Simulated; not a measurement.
C2H5ClGe, SMILES ClC=[CH][GeH3], vertical energies of changing the electron count

Computed with the DFT code, driven from Python.

`ip_c2h5clge.py`
```python
"""Vertical ionisation energy and electron affinity of C2H5ClGe."""

import dft as az

BASIS_SET = "def2-SVPD"
XC = "r2scan"


def energy_of(molecule, charge=0, unpaired=0):
    calc = (
        molecule.calculation()
        .basis(gaussian=BASIS_SET)
        .functional(XC)
    )
    if charge:
        calc = calc.charge(charge)
    if unpaired:
        calc = calc.spin("collinear", total=unpaired)
    return calc.run(threads=1).report["free_energy_ev"]

GEOMETRY = """
Cl   -0.05950   -0.12410   -2.38610
C     0.80430    0.72870   -1.13160
C     0.55420    0.52620    0.15890
Ge   -0.68790   -0.67640    0.82840
H     1.58610    1.42100   -1.44860
H     1.18840    1.07380    0.90030
H    -2.12780   -0.22890    0.33070
H    -0.42790   -2.10050    0.30690
H    -0.74140   -0.66610    2.42400
"""

system = az.Crystal.molecule()
for line in GEOMETRY.strip().splitlines():
    symbol, *xyz = line.split()
    system = system.atom(symbol, [float(v) for v in xyz])

# total-energy differences at one geometry
parent = energy_of(system, 0, 0)
cation = energy_of(system, 1, 1)
print(f"E(N)   = {parent:.5f} eV")
print(f"E(N-1) = {cation:.5f} eV  (1 unpaired)")
print(f"vertical ionisation energy {cation - parent:.3f} eV")
anion = energy_of(system, -1, 1)
print(f"E(N+1) = {anion:.5f} eV  (1 unpaired)")
print(f"vertical electron affinity {parent - anion:.3f} eV" + ("" if anion < parent else " (unbound in this basis)"))
print(f"fundamental gap IP - EA = {cation + anion - 2 * parent:.3f} eV")
```

```console
$ python ip_c2h5clge.py
E(N)   = -71180.70036 eV
E(N-1) = -71171.07125 eV  (1 unpaired)
vertical ionisation energy 9.629 eV
E(N+1) = -71179.91378 eV  (1 unpaired)
vertical electron affinity -0.787 eV (unbound in this basis)
fundamental gap IP - EA = 10.416 eV
```

At this unrelaxed geometry removing an electron costs 9.63 eV and an added one is unbound in this basis (by 0.79 eV).

Notes:
- Total energies depend on the basis set; only differences at equal settings carry meaning.
- The geometry is a force-field or estimated start, not a minimum of this method, and the basis set is short of its limit. All parts are taken at fixed geometry, without zero-point energy. At an unrelaxed start these energies can be a whole eV from those at the minimum, and a small affinity can change sign.
- A negative electron affinity means that the anion is unbound here; its size hangs on the basis and tends to about zero as the basis grows, and so does its part in any gap built on it.
- The whole script took 90 s on 1 thread of Arm Neoverse V1 (shared host), peak memory 0.52 GiB.
